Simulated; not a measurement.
# KSbO3: a trial structure relaxed

Aim: relax KSbO3 from this start, calcite type (R-3c, No. 167), and see where it ends.

Program: an electronic-structure code. Level of theory: DFT PBE, scalar-relativistic, plane waves, PAW. These are calculated values, not measurements.

## 1. Starting point

Symmetry: R-3c, No. 167, trigonal system. Conventional cell: a = 5.366 Å, b = 5.366 Å, c = 18.611 Å, α = 90.00°, β = 90.00°, γ = 120.00°. K (site symmetry -3) is surrounded by 6 O at 2.54 Å. Sb (site symmetry 32) is surrounded by 3 O at 1.41 Å. O (site symmetry 2) is surrounded by 1 Sb at 1.41 Å.

Coordinates:

```cif
data_structure
_symmetry_space_group_name_H-M 'R-3c:H'
_symmetry_Int_Tables_number 167
_cell_length_a 5.3660
_cell_length_b 5.3660
_cell_length_c 18.6107
_cell_angle_alpha 90.000
_cell_angle_beta 90.000
_cell_angle_gamma 120.000
_cell_volume 464.09
loop_
_atom_site_label
_atom_site_type_symbol
_atom_site_symmetry_multiplicity
_atom_site_Wyckoff_symbol
_atom_site_fract_x
_atom_site_fract_y
_atom_site_fract_z
_atom_site_occupancy
K1 K 6 b 0.00000 0.00000 0.50000 1
Sb1 Sb 6 a 0.33333 0.66667 0.41667 1
O1 O 18 e 0.59533 0.66667 0.41667 1
```

## 2. A first look at the start

Input file input.yaml:

```yaml
crystal:
  lattice:
    - [2.683024809, 1.5490450958, 6.2035699765]
    - [-2.683024809, 1.5490450958, 6.2035699765]
    - [0.0, -3.0980901914, 6.2035699765]
  atoms:
    - { symbol: K, position: [0.0, 0.0, 0.0] }
    - { symbol: K, position: [0.5, 0.5, 0.5] }
    - { symbol: Sb, position: [0.25, 0.25, 0.25] }
    - { symbol: Sb, position: [0.75, 0.75, 0.75] }
    - { symbol: O, position: [0.512, 0.988, 0.25] }
    - { symbol: O, position: [0.25, 0.512, 0.988] }
    - { symbol: O, position: [0.988, 0.25, 0.512] }
    - { symbol: O, position: [0.488, 0.012, 0.75] }
    - { symbol: O, position: [0.75, 0.488, 0.012] }
    - { symbol: O, position: [0.012, 0.75, 0.488] }
basis:
  ecutwfc: 420
kpoints:
  mp_grid: { grid: [6, 6, 6] }
hamiltonian:
  xc: pbe
scf:
  occupations: { method: gaussian, width: 0.1 }
  lower_state_search: "off"
output:
  forces: true
  stress: true
  eigenvalues: true
```

On the command line:

```bash
$ dft run input.yaml --threads 1 --pin off --max-ram 2560MiB --backend cpu --events-out ev --progress --plain --runs-dir out
```

Standard output (excerpt; [...] marks lines left out):

```text
Warning: RAYON_NUM_THREADS=1 ignored (pool sized by the plan → 1); use --threads N
[...]
Pseudopotentials: kind: paw
Pseudopotential: K, paw, valence charge 9, recommended cutoff 420 eV (normal), K.paw
Pseudopotential: Sb, paw, valence charge 15, recommended cutoff 420 eV (normal), Sb.paw
Pseudopotential: O, paw, valence charge 6, recommended cutoff 420 eV (normal), O.paw
Functional definition: PBE
[...]
Crystal: 10 atoms, lattice volume = 154.697 Å³
Basis set: ecut = 420 eV, 3015 PW (Γ), exchange–correlation on 96×96×96 points (8 copies of the dense FFT grid, shifted against one another)
Bands: 52, of which v1, the nominal top of the filled ones, is band 42 counted from 1 (41 counted from 0)
Symmetry: 12 space group operations
[...]
E sigma→0 (E₀):  -19395.986045 eV
Fermi energy:    7.447452 eV
[...]
--- Forces (eV/Å), atoms counted from 1 ---
  atom   1  K      0.00000000     0.00000000     0.00000000
  atom   2  K      0.00000000     0.00000000    -0.00000000
  atom   3  Sb     0.00000000     0.00000000     0.00000000
  atom   4  Sb    -0.00000000     0.00000000     0.00000000
  atom   5  O     53.16873999     0.00000000     0.00000000
  atom   6  O    -26.58437000    46.04547952    -0.00000000
  atom   7  O    -26.58437000   -46.04547952     0.00000000
  atom   8  O    -53.16873999     0.00000000     0.00000000
[...]
--- Stress (GPa, compression-positive) ---
      243.606688       0.000000       0.000000
        0.000000     243.606688      -0.000000
        0.000000      -0.000000       3.271163
  P = ⅓ Tr σ = 163.4948 GPa (1634.948 kbar)
--- Band table (eV; the first three rows and the last of 32) ---
[...]
```

Wall time 18 s (1 thread of Intel Xeon at 2.70GHz, shared host); peak memory 0.56 GiB.

The probe gives pressure 163.5 GPa, largest force 53.17 eV/Å, gap on this mesh 3.04 eV. 

(Continued in part 2 of 3.)
